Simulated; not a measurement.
A first try at a test of scalar relativity of AsH3O, SMILES O[AsH2], using the program through its Python package.

The cells in order, each with its output:

In [1]:
```python
import dft as az
import numpy as np
```

In [2]:
```python
ash3o = (
    az.Crystal.molecule()
    .atom('O', [0.1882, -0.9394, 0.6977])
    .atom('As', [-0.0701, 0.1181, -0.8338])
    .atom('H', [1.0824, -1.0519, 0.7343])
    .atom('H', [-1.5069, 0.3772, -0.5354])
    .atom('H', [0.3564, 1.4222, -0.1043])
)
```

In [3]:
```python
base = ash3o.calculation().functional('hf').forces()
# a set contracted for a scalar-relativistic Hamiltonian goes with the relativistic run
sets = {'none': 'cc-pVTZ', 'scalar': 'cc-pVTZ-DK'}
found = {kind: base.basis(gaussian=basis).pseudopotentials(relativity=kind).run().report() for kind, basis in sets.items()}
for kind, each in found.items():
    dipole = 4.803205 * np.linalg.norm(each['charge_distribution']['dipole_moment_e_ang'])
    print(f'{kind:7s} E = {each["free_energy_ev"]:.4f} eV  dipole {dipole:.3f} D  largest force component {np.abs(each["forces_ev_ang"]).max():.4f} eV/A')
print(f'relativity lowers the total energy by {found["none"]["free_energy_ev"] - found["scalar"]["free_energy_ev"]:.3f} eV')
```
```text
Traceback (most recent call last):
  File "<cell 3>", line 4, in <module>
    found = {kind: base.basis(gaussian=basis).pseudopotentials(relativity=kind).run().report() for kind, basis in sets.items()}
                   ~~~~~~~~~~~~~~~~~~~~~~~~~~~~~~~~~~~~~~~~~~~~~~~~~~~~~~~~~~~~~~~~~~~~~~~~~^^
TypeError: 'dict' object is not callable
```

Find the fault and give the corrected session.

The fault: report is a dict, not a method. Mended:

```diff
--- before
+++ after
@@
 sets = {'none': 'cc-pVTZ', 'scalar': 'cc-pVTZ-DK'}
-found = {kind: base.basis(gaussian=basis).pseudopotentials(relativity=kind).run().report() for kind, basis in sets.items()}
+found = {kind: base.basis(gaussian=basis).pseudopotentials(relativity=kind).run().report for kind, basis in sets.items()}
 for kind, each in found.items():
```

Notebook, run cell by cell (the value of a cell's last expression is shown):

(earlier cells as before)

In [3]:
```python
base = ash3o.calculation().functional('hf').forces()
# a set contracted for a scalar-relativistic Hamiltonian goes with the relativistic run
sets = {'none': 'cc-pVTZ', 'scalar': 'cc-pVTZ-DK'}
found = {kind: base.basis(gaussian=basis).pseudopotentials(relativity=kind).run().report for kind, basis in sets.items()}
for kind, each in found.items():
    dipole = 4.803205 * np.linalg.norm(each['charge_distribution']['dipole_moment_e_ang'])
    print(f'{kind:7s} E = {each["free_energy_ev"]:.4f} eV  dipole {dipole:.3f} D  largest force component {np.abs(each["forces_ev_ang"]).max():.4f} eV/A')
print(f'relativity lowers the total energy by {found["none"]["free_energy_ev"] - found["scalar"]["free_energy_ev"]:.3f} eV')
```
```text
none    E = -62881.8127 eV  dipole 1.690 D  largest force component 2.8243 eV/A
scalar  E = -63557.7284 eV  dipole 1.767 D  largest force component 2.8367 eV/A
relativity lowers the total energy by 675.916 eV
```

What to keep in mind:
- Total energies depend on the basis set; only differences at equal settings carry meaning.
- The geometry is a force-field or estimated start, not a minimum of this method. The basis set changes with the Hamiltonian (a set recontracted for scalar relativity), and most of the change in the total lies in the cores.
- The whole script took 2.8 s on 1 thread of Arm Neoverse V2, on a shared host, peak memory 0.25 GiB.
